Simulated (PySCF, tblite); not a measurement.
# C3H8BGeN: geometry, infrared bands and NMR shifts

What infrared bands and NMR shifts should C3H8BGeN (`B[N](C)[GeH2][C]#C`) show?

Computed with tblite 0.8.0 and PySCF 2.14.0, with density-fitted response routines of our own, on a single molecule in the gas phase. Atoms count from 0, in the outputs and in this text.

## (1) The molecule as given

14 atoms, charge 0, multiplicity 1; geometry from: force field or distance geometry start.

Bonds of the start (Å): B0–N1 1.51, N1–C2 1.46, N1–Ge3 1.88, Ge3–C4 1.90, C4–C5 1.20, B0–H6 1.19, B0–H7 1.19, C2–H8 1.11, C2–H9 1.10, C2–H10 1.12, Ge3–H11 1.54, Ge3–H12 1.53, C5–H13 1.07.

## (2) Relaxing the molecule with GFN2-xTB

What the job is given:

```
{"job": {"kind": "relax", "xc": "GFN2-xTB", "basis": "xTB"}, "charge": 0, "multiplicity": 1}
B     -1.719800     1.356400     0.382900
N     -0.683600     0.273300     0.589900
C     -1.186800    -1.023000     0.133000
Ge     0.822600     0.741300    -0.426500
C      2.235100    -0.477800    -0.053000
C      3.128800    -1.247700     0.165000
H     -2.149400     1.589100    -0.701900
H     -2.126300     1.979500     1.311100
H     -2.093100    -1.311600     0.714100
H     -0.439200    -1.813000     0.298500
H     -1.457500    -0.993000    -0.955600
H      1.276900     2.164000    -0.042400
H      0.465600     0.686900    -1.916900
H      3.926200    -1.925000     0.365200
```

Launch:

```bash
$ OMP_NUM_THREADS=1 python probes_run.py task.json out
```

The driver reads the jobs from task.json and runs them one after another.

**Question.** This job is followed by: GFN2-xTB harmonic vibrations, gas phase; GIAO PBE0/pcSseg-1 NMR shielding, non-relativistic, gas phase. Predict these results of the whole session: strongest single infrared mode (GFN2-xTB); zero-point energy (GFN2-xTB); ¹³C shifts against TMS (PBE0/pcSseg-1); ¹H shifts against TMS (PBE0/pcSseg-1, means over atoms taken as alike); ¹¹B shifts against BF3·OEt2 (PBE0/pcSseg-1); ¹⁵N shifts against NH3 (PBE0/pcSseg-1); ⁷³Ge shifts against GeMe4 (PBE0/pcSseg-1); surface potential, least and greatest.

As calculated:

```
                                                              quantity                       value
                             strongest single infrared mode (GFN2-xTB)       2037 cm⁻¹, 363 km/mol
                                          zero-point energy (GFN2-xTB)               60.8 kcal/mol
                                ¹³C shifts against TMS (PBE0/pcSseg-1)       104.7, 86.0, 45.5 ppm
¹H shifts against TMS (PBE0/pcSseg-1, means over atoms taken as alike)  5.03, 4.89, 3.43, 1.98 ppm
                           ¹¹B shifts against BF3·OEt2 (PBE0/pcSseg-1)                    41.4 ppm
                                ¹⁵N shifts against NH3 (PBE0/pcSseg-1)                   140.5 ppm
                             ⁷³Ge shifts against GeMe4 (PBE0/pcSseg-1)                    -104 ppm
                                 surface potential, least and greatest          -0.64 V and 1.52 V
```

In words: The optimisation took 103 steps and gained 1.241 eV; among the close pairs (by a distance rule), B0–N1 changed most, from 1.513 to 1.388 Å. No mode is imaginary among the 36: a minimum at this level. The strongest single mode, at 2037 cm⁻¹, moves mainly H11. GFN2-xTB is a fitted tight-binding method: band positions and strengths are rough. Its intensities can rank the bands wrongly. At PBE0/pcSseg-1: The largest span, 290 ppm, is at C4, where the paramagnetic term is -168 ppm. Spin-orbit coupling is left out, which matters for shieldings and couplings at and beside the heavy atoms.

Wall time with 14 atoms in the input: PBE0/pcSseg-1 NMR shielding in PySCF, 38 s, on one thread of Intel Xeon Platinum 8259CL. Time covers all that its run computed. The hosts were shared with other jobs.
